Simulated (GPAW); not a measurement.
Runs of GPAW 26.7.0 on CeN. Symmetry: Fm-3m, No. 225, cubic system. The conventional cell has a = 5.011 Å, b = 5.011 Å, c = 5.011 Å, α = 90.00°, β = 90.00°, γ = 90.00°. Around Ce (site symmetry m-3m) lie 6 N at 2.51 Å. N (site symmetry m-3m) is surrounded by 6 Ce at 2.51 Å. The cell was built by a generator and isn't the measured one.

```csv
spin,U,start of the occupation matrix,cycles with the matrix held,symmetry,random start of the orbitals,gap on the mesh (eV),pressure (GPa),moment (μB)
"collinear, ferromagnetic start",Ce f U = 4 eV,random,13,point_group=False,-,none,-1.6,0.72
"collinear, ferromagnetic start",Ce f U = 10 eV,atoms,-,-,-,none,(a),0.00
"collinear, ferromagnetic start",Ce f U = 8 eV,random,10,point_group=False,-,none,10.8,1.03
"collinear, ferromagnetic start",Ce f U = 1 eV,atoms,-,-,-,none,(b),0.00
"collinear, random start",Ce f U = 8 eV,atoms,-,point_group=False,yes,none,-13.4,0.00
"collinear, ferromagnetic start",Ce f U = 8 eV,atoms,-,-,-,none,-13.4,0.00
off,Ce f U = 8 eV,atoms,-,-,-,none,-13.4,-
"collinear, random start",Ce f U = 4 eV,atoms,-,point_group=False,yes,none,-11.4,0.02
```


Question: Estimate the missing entries.

Answer: (a) -14.0; (b) -9.8.

Caveats: the cutoff is short for stress and forces, so pressures can be off by a GPa or more; one-centre terms of the f shell are cut off; the magnetic or orbital state may not be the lowest (some runs); spin-orbit coupling is left out, which moves the levels of the heavy elements (some runs); the occupation matrix was held by a function in the script for the first cycles and then freed (some runs); the end state hangs on it (some runs); U without spin polarisation on a metal has little footing (some runs).

A k mesh can miss the band edges, and the runs leave out spin-orbit coupling on Ce.

A gap of «none» marks a metal or a gap under the smearing width.

Cost: 8 timed runs behind this (inputs of 2 atoms) needed 13 s to 17 min of wall time each (median 2.5 min), on one thread of Intel Xeon 6975P-C (Granite Rapids) or Intel Xeon Platinum 8488C (Sapphire Rapids). The hosts were shared with other jobs, which can slow a run.
